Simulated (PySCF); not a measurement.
# C3EuN3 (Eu(NC)3): the cost of one run

Program: PySCF 2.14.0. Level of theory: PBE0, Eu lcecp-1-SVP with ECP52, N def2-SVP, C def2-SVP; scalar-relativistic core potentials, no spin–orbit coupling. These are calculated values, not measurements.

1 further run of the same task is left out (for a known fault of the program).

## 1. The starting structure

7 atoms, charge 0, spin multiplicity 1.

Bond lengths: Eu1–N2 2.367 Å, Eu1–N4 2.367 Å, Eu1–N6 2.367 Å, N2–C3 1.180 Å, N4–C5 1.180 Å, N6–C7 1.180 Å. Angles: N2–Eu1–N4 120.0°, N2–Eu1–N6 120.0°, N4–Eu1–N6 120.0°, Eu1–N2–C3 180.0°, Eu1–N4–C5 180.0°, Eu1–N6–C7 180.0°.

As a file:

```
Eu    0.00000    0.00000    0.00000
N     2.36680    0.00000    0.00000
C     3.54680    0.00000    0.00000
N    -1.18340    2.04980    0.00000
C    -1.77340    3.07170    0.00000
N    -1.18340   -2.04980    0.00000
C    -1.77340   -3.07170    0.00000
```

Formal oxidation states: Eu +3. Each metal's 6 4f electrons lie in its core potential, so multiplicities, spins and levels count the valence alone.

## 2. SCF at the start, singlet

File run.py (the lines that set the calculation):

```python
mol = gto.M(atom='''
Eu     0.00000     0.00000     0.00000
N      2.36680     0.00000     0.00000
C      3.54680     0.00000     0.00000
N     -1.18340     2.04980     0.00000
C     -1.77340     3.07170     0.00000
N     -1.18340    -2.04980     0.00000
C     -1.77340    -3.07170     0.00000''',
    basis={'Eu': 'lcecp-1-SVP', 'N': 'def2-SVP', 'C': 'def2-SVP'},
    ecp={'Eu': 'lcecp-1-SVP'},
    charge=0, spin=0)
mf = dft.RKS(mol, xc='PBE0')
mf.grids.atom_grid = (50, 194)  # f atoms: unpruned, at least (60, 302)
mf = mf.density_fit()  # fitting sets: Eu AutoAux, N def2-universal-JKFIT, C def2-universal-JKFIT
mf.conv_tol = 1e-08; mf.max_cycle = 55
mf.kernel(dm0)  # dm0: free metal ions and neutral atoms
```

On the command line:

```sh
> OMP_NUM_THREADS=2 python run.py
```

Q: Estimate wall time and peak memory on 2 threads of Arm Neoverse V1, shared host.

About 3.8 s, with a peak of 0.6 GiB.
